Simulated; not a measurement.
# A Ca vacancy in perovskite CaTiO3, 39 atoms, charge −2

Aim: the barrier for an atom's jump, from a relaxed start and a climbing-image band; single points by other levels frame it (PBEsol and HSE06).

All numbers are computed with an electronic-structure code (PAW, plane waves).

**1. Starting point**

39 atoms (7 Ca, 8 Ti, 24 O); a = 7.683 Å, b = 7.683 Å, c = 7.683 Å, α = 90.00°, β = 90.00°, γ = 90.00°. All atoms were shaken off their sites by about 0.02 Å along each axis. Defect site 1: (0.500, 0.500, 0.500).

The runs, in order: (2) PBEsol relaxation at the single k point (¼, ¼, ¼), on 1 × NVIDIA GB300 Max-Q with 8 threads of Arm Neoverse-V2; (3) HSE06 single point at the single k point (¼, ¼, ¼), on 1 × NVIDIA GB300 Max-Q with 8 threads of Arm Neoverse-V2; (4) PBEsol band at the single k point (¼, ¼, ¼), on 1 × NVIDIA GB300 Max-Q with 8 threads of Arm Neoverse-V2; (5) HSE06 single point at the single k point (¼, ¼, ¼), on 1 × NVIDIA GB300 Max-Q with 8 threads of Arm Neoverse-V2.

**2. PBEsol relaxation in the fixed cell**

in.yaml reads:

```yaml
crystal:
  lattice:
    - [7.682614, 0.000000, 0.000000]
    - [0.000000, 7.682614, 0.000000]
    - [0.000000, 0.000000, 7.682614]
  atoms:
    - { symbol: Ca, position: [0.000345, 0.998505, 0.995735] }
    - { symbol: Ca, position: [0.998394, 0.000720, 0.506101] }
    - { symbol: Ca, position: [0.998708, 0.499793, 0.999041] }
    - { symbol: Ca, position: [0.999028, 0.503960, 0.499897] }
    - { symbol: Ca, position: [0.501822, 0.001860, 0.999007] }
    - { symbol: Ca, position: [0.496351, 0.999942, 0.496958] }
    - { symbol: Ca, position: [0.501917, 0.495220, 0.000590] }
    - { symbol: Ti, position: [0.252976, 0.251165, 0.247717] }
    - { symbol: Ti, position: [0.253181, 0.249885, 0.750213] }
    - { symbol: Ti, position: [0.252136, 0.748584, 0.248508] }
    - { symbol: Ti, position: [0.250965, 0.749941, 0.751127] }
    - { symbol: Ti, position: [0.750367, 0.250378, 0.248105] }
    - { symbol: Ti, position: [0.746754, 0.253589, 0.753543] }
    - { symbol: Ti, position: [0.752722, 0.750849, 0.251358] }
    - { symbol: Ti, position: [0.748221, 0.749973, 0.747883] }
    - { symbol: O, position: [0.252423, 0.248453, 0.004402] }
    - { symbol: O, position: [0.254640, 0.252872, 0.504268] }
    - { symbol: O, position: [0.247504, 0.749024, 0.995223] }
    - { symbol: O, position: [0.252299, 0.743936, 0.504505] }
    - { symbol: O, position: [0.751785, 0.252049, 0.003131] }
    - { symbol: O, position: [0.749285, 0.246820, 0.500508] }
    - { symbol: O, position: [0.747293, 0.752055, 0.006244] }
    - { symbol: O, position: [0.753052, 0.752347, 0.501157] }
    - { symbol: O, position: [0.998569, 0.248832, 0.248023] }
    - { symbol: O, position: [0.001031, 0.250124, 0.752663] }
    - { symbol: O, position: [0.000430, 0.751912, 0.248756] }
    - { symbol: O, position: [0.999281, 0.749114, 0.755386] }
    - { symbol: O, position: [0.496635, 0.251275, 0.252304] }
    - { symbol: O, position: [0.503680, 0.253025, 0.745688] }
    - { symbol: O, position: [0.500766, 0.749641, 0.253061] }
    - { symbol: O, position: [0.499880, 0.748405, 0.746338] }
    - { symbol: O, position: [0.256712, 0.000889, 0.247541] }
    - { symbol: O, position: [0.251564, 0.001035, 0.751303] }
    - { symbol: O, position: [0.250900, 0.503972, 0.250034] }
    - { symbol: O, position: [0.251531, 0.499160, 0.749666] }
    - { symbol: O, position: [0.749777, 0.000063, 0.247175] }
    - { symbol: O, position: [0.747818, 0.002408, 0.746382] }
    - { symbol: O, position: [0.750013, 0.498759, 0.250597] }
    - { symbol: O, position: [0.748348, 0.498127, 0.750016] }
  symmetry: { detect: false }
kpoints:
  mp_grid: { grid: [1, 1, 1], shift: [0.25, 0.25, 0.25] }
hamiltonian:
  xc: pbesol
total_charge: -2
scf:
  occupations: { method: fermi_dirac, width: 0.01 }
relax:
  f_tol: 0.03
  max_steps: 80
  escape_saddle: false
  adjacent_minimum: "off"
output:
  forces: true
  eigenvalues: true
  populations: true
  charged_corrections: { epsilon: 150 }
```

Launch:

```
> dft run in.yaml --threads 8 --pin off --max-ram 118750MiB --runs-dir r --events-out ev --progress --plain --backend cuda --devices 0,
```

The runs that follow: HSE06 on the final geometry; The band; Single point with HSE06.

Q: Predict the outcome of this session. Wanted: for each run, top filled to lowest empty.

As calculated:

| level | time | top filled to lowest empty (eV) |
| --- | --- | --- |
| PBEsol, relaxation | 13 s (GPU) | 3.05 |
| HSE06 | 11 s (GPU) | 4.67 |
| HSE06, at the band's top | 11 s (GPU) | 4.21 |

| quantity | value |
| --- | --- |
| relaxation | 14 recorded steps, 3.57 eV gained |
| largest shift | 0.52 Å (O17) |
| barrier forwards, backwards | 2.67, 2.59 eV |
| jump | Ca by 3.74 Å |
| band iterations | 17 |
| top less start by HSE06 | 2.87 eV |

**In words.** The relaxation lowers the energy by 3.57 eV; the largest shift is 0.52 Å (O17). The PBEsol barrier is 2.67 eV forwards and 2.59 eV back, about 103 times kT at 300 K, without charge corrections. The cell's size and k points aren't converged for it. The program's check left the order of the top open. On the same two geometries HSE06 gives 2.87 eV. At the same k points, PBEsol gives a spacing 1.61 eV smaller than the 4.67 eV of HSE06. In a defect cell this spacing can involve defect levels, so it need not be the gap.
